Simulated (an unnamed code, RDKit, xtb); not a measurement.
# C4H10F2Si: which of the isomers drawn lies lowest?

A sample of isomers of C4H10F2Si is drawn. Aim: find which of them has the lowest free energy at 298.15 K, then its properties. The sample is small against all isomers, and the most stable one of this formula need not be in it.

Plan: many cheap relaxations first (GFN2-xTB), then density-functional screening, relaxation at B3LYP/def2-SVP, vibrations (at GFN2-xTB) and a final energy. The numbers are computed, not measured.

## Step 1: Candidates

Isomers were taken from a list of plausible structures; this is a sample, not all of them. That gives 5 candidates.

```csv
label,SMILES,spin
c259,FCCC[C@H](F)[SiH3],singlet
c265,C[C@H](F)C[SiH2]CF,singlet
c650,C[C@H](CF)C[SiH2]F,singlet
c742,CC[C@@H](F)[C@@H](F)[SiH3],singlet
c798,CC[SiH2][C@H](F)CF,singlet
```

Candidates are built by distance geometry, with a force field where one applies, in up to four conformers (letters a to d).

## Step 2: Search with GFN2-xTB

All 20 starts are relaxed the same way. One of them, c650b (taken from a list of plausible isomers, embedded by distance geometry and MMFF94), in full:

The input, start.xyz:

```xyz
17
c650b
C     -0.019623     0.874793     2.323507
C      0.257320     0.971180     0.816220
C     -1.077704     1.344129     0.092195
C      0.953238    -0.231017     0.244009
F     -1.955538     0.357676     0.276443
F      1.296612    -2.937325    -0.334858
Si     0.185176    -1.895388     0.169911
H      0.932392     0.592497     2.875382
H     -0.731586     0.035888     2.554893
H     -0.393605     1.772318     2.762033
H      0.896526     1.848723     0.726802
H     -1.505876     2.268965     0.492614
H     -0.896582     1.461372    -0.989568
H      1.936481    -0.309447     0.723297
H      1.231597     0.031453    -0.822846
H     -0.225444    -2.335486     1.529489
H     -0.936149    -1.924794    -0.789247
```

Started as:

```sh
xtb start.xyz --gfn 2 --opt
```

The log of the run, cut to the lines that bear on the results:

```text
* xtb version 6.7.1
[...]
          :  # basis functions                  44          :
[...]
          :  # electrons                        44          :
[...]
          :  Hamiltonian                  GFN2-xTB          :
[...]
          :  net charge                          0          :
          :  unpaired electrons                  0          :
[...]
   *** convergence criteria satisfied after 12 iterations ***
[...]
   *** GEOMETRY OPTIMIZATION CONVERGED AFTER 17 ITERATIONS ***
[...]
   *** convergence criteria satisfied after 3 iterations ***
[...]
         ::                     SUMMARY                     ::
         :::::::::::::::::::::::::::::::::::::::::::::::::::::
         :: total energy             -24.930060017384 Eh    ::
         :: gradient norm              0.000412097086 Eh/a0 ::
         :: HOMO-LUMO gap              6.273688662117 eV    ::
         ::.................................................::
         :: SCC energy               -25.154021133961 Eh    ::
         :: -> isotropic ES            0.041550148708 Eh    ::
         :: -> anisotropic ES          0.003157820985 Eh    ::
         :: -> anisotropic XC          0.001845537600 Eh    ::
         :: -> dispersion             -0.011246660297 Eh    ::
         :: repulsion energy           0.223961116577 Eh    ::
         :: add. restraining           0.000000000000 Eh    ::
         :: total charge              -0.000000000000 e     ::
         :::::::::::::::::::::::::::::::::::::::::::::::::::::
[...]
        22        2.0000           -0.4035844             -10.9821 (HOMO)
        23                         -0.1730306              -4.7084 (LUMO)
[...]
     #   Z          covCN         q      C6AA      α(0)
     1   6          3.755    -0.112    22.694     6.792
     2   6          3.856    -0.021    20.906     6.503
     3   6          3.612     0.099    19.423     6.362
     4   6          3.702    -0.160    23.768     6.971
     5   9          0.785    -0.255    11.817     4.061
     6   9          0.705    -0.299    12.318     4.144
     7  14          3.429     0.553   103.020    19.854
     8   1          0.925     0.042     2.421     2.433
     9   1          0.925     0.050     2.316     2.380
    10   1          0.925     0.038     2.471     2.458
    11   1          0.924     0.031     2.576     2.510
    12   1          0.924     0.052     2.298     2.371
    13   1          0.924     0.047     2.358     2.401
    14   1          0.924     0.038     2.479     2.462
[...]
     #   Z sym  total        # sym  WBO       # sym  WBO       # sym  WBO
 ---------------------------------------------------------------------------
     1   6      3.995 --     2      1.010     8      0.986    10      0.986
                             9      0.985
     2   6      3.992 --     4      1.015     1      1.010     3      0.995
                            11      0.965
     3   6      3.892 --     2      0.995    13      0.973    12      0.971
                             5      0.929
     4   6      3.976 --     2      1.015    15      0.978    14      0.976
                             7      0.883
     5   9      1.020 --     3      0.929
     6   9      1.149 --     7      1.055
     7  14      3.763 --     6      1.055    17      0.890    16      0.889
                             4      0.883
     8   1      0.998 --     1      0.986
[...]
molecular dipole:
                 x           y           z       tot (Debye)
 q only:       -0.053       0.833       0.125
   full:        0.049       1.266       0.096       3.230
molecular quadrupole (traceless):
[...]
          | TOTAL ENERGY              -24.930060017384 Eh   |
          | GRADIENT NORM               0.000412097086 Eh/α |
          | HOMO-LUMO GAP               6.273688662117 eV   |
           -------------------------------------------------
[...]
```

## Step 3: What the search left

20 of the 20 relaxations converged. 20 distinct structures remain:

```csv
label,start,SMILES after,spin,energy (kcal/mol)
c650b,drawn,C[C@H](CF)C[SiH2]F,singlet,0.0
c650c,drawn,C[C@H](CF)C[SiH2]F,singlet,0.9
c650a,drawn,C[C@H](CF)C[SiH2]F,singlet,1.0
c650d,drawn,C[C@H](CF)C[SiH2]F,singlet,1.6
c742a,drawn,CC[C@@H](F)[C@@H](F)[SiH3],singlet,42.8
c742d,drawn,CC[C@@H](F)[C@@H](F)[SiH3],singlet,43.5
c742c,drawn,CC[C@@H](F)[C@@H](F)[SiH3],singlet,43.9
c742b,drawn,CC[C@@H](F)[C@@H](F)[SiH3],singlet,45.0
c259c,drawn,FCCC[C@H](F)[SiH3],singlet,45.3
c259b,drawn,FCCC[C@H](F)[SiH3],singlet,45.3
c259a,drawn,FCCC[C@H](F)[SiH3],singlet,45.6
c259d,drawn,FCCC[C@H](F)[SiH3],singlet,46.2
c265c,drawn,C[C@H](F)C[SiH2]CF,singlet,49.4
c265a,drawn,C[C@H](F)C[SiH2]CF,singlet,49.6
c265b,drawn,C[C@H](F)C[SiH2]CF,singlet,50.0
c265d,drawn,C[C@H](F)C[SiH2]CF,singlet,50.1
c798b,drawn,CC[SiH2][C@H](F)CF,singlet,52.5
c798c,drawn,CC[SiH2][C@H](F)CF,singlet,53.2
c798a,drawn,CC[SiH2][C@H](F)CF,singlet,54.4
c798d,drawn,CC[SiH2][C@H](F)CF,singlet,54.4
```

## Step 4: Single points on the low minima

A choice of the minima (the low ones first, few conformers of a pattern, up to a cap) and the lowest that fell apart get a single point at r2SCAN-D4/def2-SVP on the tight-binding geometry, and one at HF/STO-3G for comparison. The lowest singlets are also tried as triplets at the same geometry (label ending in t). The first, c650b:

The input, input.yaml:

```yaml
crystal:
  periodic: [false, false, false]
  atoms:
    - {symbol: C, position_ang: [0.066251, 0.852810, 2.335522]}
    - {symbol: C, position_ang: [0.274195, 1.024021, 0.832683]}
    - {symbol: C, position_ang: [-1.063533, 1.265379, 0.140581]}
    - {symbol: C, position_ang: [1.007175, -0.168438, 0.215446]}
    - {symbol: F, position_ang: [-1.919226, 0.206592, 0.348955]}
    - {symbol: F, position_ang: [1.218824, -2.915576, -0.111259]}
    - {symbol: Si, position_ang: [0.056877, -1.817421, 0.146550]}
    - {symbol: H, position_ang: [1.012805, 0.643001, 2.827197]}
    - {symbol: H, position_ang: [-0.616649, 0.030831, 2.530683]}
    - {symbol: H, position_ang: [-0.352448, 1.759676, 2.767812]}
    - {symbol: H, position_ang: [0.873340, 1.928646, 0.665712]}
    - {symbol: H, position_ang: [-1.566162, 2.152614, 0.538539]}
    - {symbol: H, position_ang: [-0.943769, 1.358001, -0.943332]}
    - {symbol: H, position_ang: [1.935150, -0.323790, 0.770354]}
    - {symbol: H, position_ang: [1.306083, 0.099180, -0.801867]}
    - {symbol: H, position_ang: [-0.539147, -2.231344, 1.405316]}
    - {symbol: H, position_ang: [-0.802531, -1.938644, -1.018617]}
basis:
  gaussian: {orbitals: def2-SVP}
hamiltonian: {xc: r2scan, dispersion: d4}
scf: {lower_state_search: "off"}
```

Started as:

```sh
dft run input.yaml --threads 4 --pin off --max-ram 7830MiB --events-out events.jsonl --progress --plain --runs-dir runs
```

The log of the run, cut to the lines that bear on the results:

```text
Warning: RAYON_NUM_THREADS=4 ignored (pool sized by the plan → 4); use --threads N
Functional definition: r2SCAN
  name "r2SCAN"
[...]
1704 factors; their error is unknown
[...]
mean field -17608.59710004 eV, -647.1040078908 hartree, gradient 4.8e-6 eV, S^2 0.000000; 0 other end points of the search recorded, 0 dependent functions left out
reference -17608.59711135 eV, -647.1040083062 hartree; 33, 33 occupied and 119, 119 virtual orbitals, 1704 factors
Total energy: -17608.70087190 eV, -647.1078214361 hartree
Checks for a lower state left out: stability, starts, cluster_reference, orbital_swaps, neighbouring_geometries, increment
```

Run time: 2.7 s. Hardware: 4 threads of Arm Neoverse V1, shared host; peak memory 0.21 GiB.

Relative energies in kcal/mol, each column from its lowest structure that stays in one piece:

```csv
label,SMILES,spin,GFN2-xTB,HF/STO-3G,r2SCAN-D4/def2-SVP
c650b,C[C@H](CF)C[SiH2]F,singlet,0.0,0.1,0.0
c650c,C[C@H](CF)C[SiH2]F,singlet,0.9,0.0,2.7
c742a,CC[C@@H](F)[C@@H](F)[SiH3],singlet,42.8,17.5,47.4
c742d,CC[C@@H](F)[C@@H](F)[SiH3],singlet,43.5,18.8,48.5
c650bt,C[C@H](CF)C[SiH2]F,triplet,–,–,171.8
c742at,CC[C@@H](F)[C@@H](F)[SiH3],triplet,–,–,208.7
```

## Step 5: Third filter: density-functional geometries

3 candidates are relaxed at B3LYP/def2-SVP (chosen among the lowest in one piece, one conformer a pattern, with other spins of them). The first, c650b:

Edit input.yaml of step 4 so:

```diff
@@ -22,3 +22,4 @@
   gaussian: {orbitals: def2-SVP}
-hamiltonian: {xc: r2scan, dispersion: d4}
-scf: {lower_state_search: "off"}
+hamiltonian: {xc: {name: B3LYP}}
+scf: {lower_state_search: off}
+relax: {f_tol: 0.006}
```

Started as:

```sh
dft run input.yaml --threads 4 --pin off --max-ram 7830MiB --events-out events.jsonl --progress --plain --runs-dir runs
```

The log of the run, cut to the lines that bear on the results:

```text
Warning: RAYON_NUM_THREADS=4 ignored (pool sized by the plan → 4); use --threads N
[...]
Functional definition: B3LYP
  name "B3LYP"
[...]
1663 factors; integrals over basis functions are off by at most 4.4e-4 eV
[...]
mean field -17614.96210928 eV, -647.3379176659 hartree, gradient 7.7e-6 eV, S^2 0.000000; 0 other end points of the search recorded, 0 dependent functions left out
[...]
reference -17614.96237646 eV, -647.3379274844 hartree; 33, 33 occupied and 119, 119 virtual orbitals, 1663 factors
relax step   1: F+E_penalty+E_count = -17614.96210928 eV  Δ(F+E_penalty+E_count) = +0.000e0 eV  max|allowed force component| = 7.582e-1 eV/Å  Δτ_max = 0.0000 Å  (15 SCF iters, accepted)
[...]
relax step   5: F+E_penalty+E_count = -17615.07373537 eV  Δ(F+E_penalty+E_count) = -3.582e-4 eV  max|allowed force component| = 8.710e-3 eV/Å  Δτ_max = 0.0161 Å  (13 SCF iters, accepted)
[...]
Atom 8 at    -0.582004     0.046332     2.609139 Å, force     0.001386     0.000988    -0.000905 eV/Å
Atom 9 at    -0.367599     1.802622     2.784855 Å, force     0.000339    -0.000278    -0.000081 eV/Å
Atom 10 at     0.870174     1.924981     0.646555 Å, force     0.000525     0.000782     0.000248 eV/Å
Atom 11 at    -1.600501     2.145470     0.582105 Å, force    -0.000949    -0.000488     0.001600 eV/Å
Atom 12 at    -0.940750     1.454193    -0.937759 Å, force    -0.000476     0.000560     0.001015 eV/Å
Atom 13 at     1.917738    -0.382656     0.771472 Å, force     0.000450    -0.000532     0.000837 eV/Å
Atom 14 at     1.300496     0.051983    -0.815980 Å, force     0.000354    -0.000426    -0.000207 eV/Å
Atom 15 at    -0.607524    -2.244901     1.369347 Å, force     0.000810     0.000678     0.000018 eV/Å
Atom 16 at    -0.806242    -1.961715    -1.063870 Å, force     0.000550    -0.001966    -0.004196 eV/Å
Dipole moment:     0.029662     0.676496     0.059354 e Å
Checks for a lower state left out: stability, starts, cluster_reference, orbital_swaps, neighbouring_geometries, increment
```

Run time: 20 s. Hardware: 4 threads of Arm Neoverse V1, shared host; peak memory 0.41 GiB.

Energy change by step (eV): 0.0000, -0.1027, -0.1103, -0.1113, -0.1116, -0.1117.

After the run. Bond lengths: C1–C2 1.535 Å, C2–C3 1.522 Å, C2–C4 1.545 Å, C3–F5 1.397 Å, C4–Si7 1.893 Å, F6–Si7 1.640 Å, C1–H8 1.101 Å, C1–H9 1.100 Å, C1–H10 1.102 Å, C2–H11 1.106 Å, C3–H12 1.103 Å, C3–H13 1.104 Å, C4–H14 1.104 Å, C4–H15 1.105 Å, Si7–H16 1.486 Å, Si7–H17 1.485 Å. Some angles: C1–C2–C3 111.3°, C1–C2–C4 112.6°, C3–C2–C4 111.1°, C2–C3–F5 109.5°, C2–C4–Si7 119.3°, C4–Si7–F6 104.6°, C1–C2–H11 107.9°, C3–C2–H11 105.6°, C4–C2–H11 108.0°, C2–C1–H8 111.0°.

## Step 6: The relaxed candidates

```csv
label,spin,r2SCAN-D4/def2-SVP (kcal/mol),"B3LYP/def2-SVP, relaxed (kcal/mol)",time,note
c650b,singlet,0.0,0.0,20 s,
c742a,singlet,47.4,45.5,33 s,
c650bt,triplet,171.8,84.0,3.7 min,fell apart (F[SiH2].[CH2][C@H](C)CF)
```

c650b: Bond lengths: C1–C2 1.535 Å, C2–C3 1.522 Å, C2–C4 1.545 Å, C3–F5 1.397 Å, C4–Si7 1.893 Å, F6–Si7 1.640 Å, C1–H8 1.101 Å, C1–H9 1.100 Å, C1–H10 1.102 Å, C2–H11 1.106 Å, C3–H12 1.103 Å, C3–H13 1.104 Å, C4–H14 1.104 Å, C4–H15 1.105 Å, Si7–H16 1.486 Å, Si7–H17 1.485 Å. Some angles: C1–C2–C3 111.3°, C1–C2–C4 112.6°, C3–C2–C4 111.1°, C2–C3–F5 109.5°, C2–C4–Si7 119.3°, C4–Si7–F6 104.6°, C1–C2–H11 107.9°, C3–C2–H11 105.6°, C4–C2–H11 108.0°, C2–C1–H8 111.0°.

c742a: Bond lengths: C1–C2 1.528 Å, C2–C3 1.519 Å, C3–C4 1.529 Å, C3–F5 1.397 Å, C4–F6 1.401 Å, C4–Si7 1.922 Å, C1–H8 1.101 Å, C1–H9 1.101 Å, C1–H10 1.103 Å, C2–H11 1.103 Å, C2–H12 1.105 Å, C3–H13 1.106 Å, C4–H14 1.106 Å, Si7–H15 1.490 Å, Si7–H16 1.488 Å, Si7–H17 1.490 Å. Some angles: C1–C2–C3 113.5°, C2–C3–C4 114.2°, C2–C3–F5 109.7°, C4–C3–F5 107.0°, C3–C4–F6 107.4°, C3–C4–Si7 114.1°, F6–C4–Si7 108.7°, C1–C2–H11 110.9°, C1–C2–H12 110.4°, C3–C2–H11 107.0°.

c650bt: Bond lengths: C1–C2 1.539 Å, C2–C3 1.526 Å, C2–C4 1.496 Å, C3–F5 1.398 Å, F6–Si7 1.647 Å, C1–H8 1.101 Å, C1–H9 1.100 Å, C1–H10 1.102 Å, C2–H11 1.115 Å, C3–H12 1.103 Å, C3–H13 1.101 Å, C4–H14 1.093 Å, C4–H15 1.092 Å, Si7–H16 1.494 Å, Si7–H17 1.501 Å. Some angles: C1–C2–C3 111.7°, C1–C2–C4 112.5°, C3–C2–C4 112.0°, C2–C3–F5 110.5°, C1–C2–H11 107.3°, C3–C2–H11 104.4°, C4–C2–H11 108.5°, C2–C1–H8 110.9°, C2–C1–H9 110.3°, C2–C1–H10 111.3°.

## Step 7: Vibrations and thermal terms

The lowest few in one piece go on as finalists (c650bt drops out). In this search the thermal terms come from GFN2-xTB at its own nearest minimum. The first, c650b:

The input, start.xyz:

```xyz
17
c650b
C      0.077770     0.890050     2.356364
C      0.256754     1.024225     0.837633
C     -1.073386     1.281266     0.144112
C      0.983718    -0.188440     0.215338
F     -1.899541     0.164396     0.293251
F      1.284160    -2.952310    -0.112357
Si     0.087966    -1.853712     0.116201
H      1.046006     0.723754     2.853870
H     -0.582004     0.046332     2.609139
H     -0.367599     1.802622     2.784855
H      0.870174     1.924981     0.646555
H     -1.600501     2.145470     0.582105
H     -0.940750     1.454193    -0.937759
H      1.917738    -0.382656     0.771472
H      1.300496     0.051983    -0.815980
H     -0.607524    -2.244901     1.369347
H     -0.806242    -1.961715    -1.063870
```

Started as:

```sh
xtb start.xyz --gfn 2 --ohess tight
```

The log of the run, cut to the lines that bear on the results:

```text
* xtb version 6.7.1
[...]
          :  # basis functions                  44          :
[...]
          :  # electrons                        44          :
[...]
          :  Hamiltonian                  GFN2-xTB          :
[...]
          :  net charge                          0          :
          :  unpaired electrons                  0          :
[...]
   *** convergence criteria satisfied after 12 iterations ***
[...]
   *** GEOMETRY OPTIMIZATION CONVERGED AFTER 11 ITERATIONS ***
[...]
   *** convergence criteria satisfied after 3 iterations ***
[...]
         ::                     SUMMARY                     ::
         :::::::::::::::::::::::::::::::::::::::::::::::::::::
         :: total energy             -24.930065415117 Eh    ::
         :: gradient norm              0.000216908691 Eh/a0 ::
         :: HOMO-LUMO gap              6.272688550110 eV    ::
         ::.................................................::
         :: SCC energy               -25.154011193279 Eh    ::
         :: -> isotropic ES            0.041572489729 Eh    ::
         :: -> anisotropic ES          0.003149801162 Eh    ::
         :: -> anisotropic XC          0.001831077562 Eh    ::
         :: -> dispersion             -0.011247417327 Eh    ::
         :: repulsion energy           0.223945778162 Eh    ::
         :: add. restraining           0.000000000000 Eh    ::
         :: total charge               0.000000000000 e     ::
         :::::::::::::::::::::::::::::::::::::::::::::::::::::
[...]
        22        2.0000           -0.4036314             -10.9834 (HOMO)
        23                         -0.1731139              -4.7107 (LUMO)
[...]
molecular dipole:
                 x           y           z       tot (Debye)
 q only:       -0.051       0.833       0.121
   full:        0.051       1.264       0.094       3.225
molecular quadrupole (traceless):
[...]
          | TOTAL ENERGY              -24.930065415125 Eh   |
          | TOTAL ENTHALPY            -24.787601137822 Eh   |
          | TOTAL FREE ENERGY         -24.832300593366 Eh   |
          | GRADIENT NORM               0.000216796761 Eh/α |
[...]
```

## Step 8: Zero-point energy and free-energy terms

As xtb prints them, at 298.15 K, with its own treatment of low modes:

```csv
label,SMILES,spin,lowest mode (cm⁻¹),zero-point (kcal/mol),G − E (kcal/mol)
c650b,C[C@H](CF)C[SiH2]F,singlet,68,82.9,61.3
c742a,CC[C@@H](F)[C@@H](F)[SiH3],singlet,38,80.5,58.6
```

## Step 9: Energies at the top level

Each finalist gets a single point at CCSD(T)/def2-SVP + MP2/def2-TZVPP - MP2/def2-SVP.

c650b, CCSD(T)/def2-SVP:

The input, input.yaml:

```yaml
crystal:
  periodic: [false, false, false]
  atoms:
    - {symbol: C, position_ang: [0.077770, 0.890050, 2.356364]}
    - {symbol: C, position_ang: [0.256754, 1.024225, 0.837633]}
    - {symbol: C, position_ang: [-1.073386, 1.281266, 0.144112]}
    - {symbol: C, position_ang: [0.983718, -0.188440, 0.215338]}
    - {symbol: F, position_ang: [-1.899541, 0.164396, 0.293251]}
    - {symbol: F, position_ang: [1.284160, -2.952310, -0.112357]}
    - {symbol: Si, position_ang: [0.087966, -1.853712, 0.116201]}
    - {symbol: H, position_ang: [1.046006, 0.723754, 2.853870]}
    - {symbol: H, position_ang: [-0.582004, 0.046332, 2.609139]}
    - {symbol: H, position_ang: [-0.367599, 1.802622, 2.784855]}
    - {symbol: H, position_ang: [0.870174, 1.924981, 0.646555]}
    - {symbol: H, position_ang: [-1.600501, 2.145470, 0.582105]}
    - {symbol: H, position_ang: [-0.940750, 1.454193, -0.937759]}
    - {symbol: H, position_ang: [1.917738, -0.382656, 0.771472]}
    - {symbol: H, position_ang: [1.300496, 0.051983, -0.815980]}
    - {symbol: H, position_ang: [-0.607524, -2.244901, 1.369347]}
    - {symbol: H, position_ang: [-0.806242, -1.961715, -1.063870]}
basis:
  gaussian: {orbitals: def2-SVP}
correlation: {method: ccsd_t, frozen_orbitals: {Si: 5, C: 1, F: 1, H: 0}}
```

Started as:

```sh
dft run input.yaml --threads 4 --pin off --max-ram 7830MiB --events-out events.jsonl --progress --plain --runs-dir runs
```

The log of the run, cut to the lines that bear on the results:

```text
Warning: RAYON_NUM_THREADS=4 ignored (pool sized by the plan → 4); use --threads N
Functional definition: HF
  name "HF"
[...]
1526 factors; integrals over basis functions are off by at most 1.3e-3 eV
[...]
mean field -17545.95250469 eV, -644.8018614737 hartree, gradient 1.1e-6 eV, S^2 0.000000; 0 other end points of the search recorded, 0 dependent functions left out
11 core orbitals not correlated: weight in the atoms' cores, before any rotation towards them, 1.000 or more for the frozen orbitals, at most 0.000 for the correlated occupied ones
reference -17545.95250469 eV, -644.8018614737 hartree; 22, 22 occupied and 119, 119 virtual orbitals, 1526 factors
second order -28.28920118 eV of doubles, -0.00000000 eV of singles
cycle   1  -29.38928603 eV  change    -1.1e0 eV  update   1.1e-1
[...]
cycle   8  -30.24447630 eV  change    4.5e-5 eV  update   2.7e-5
perturbative correction -0.74711734 eV, -0.0274560559 hartree
Total energy: -17576.94409834 eV, -645.9407815333 hartree
```

It took 52 s on 4 threads of Arm Neoverse V1, shared host; peak memory 1.5 GiB.

(Part 1 of 2 ends here.)
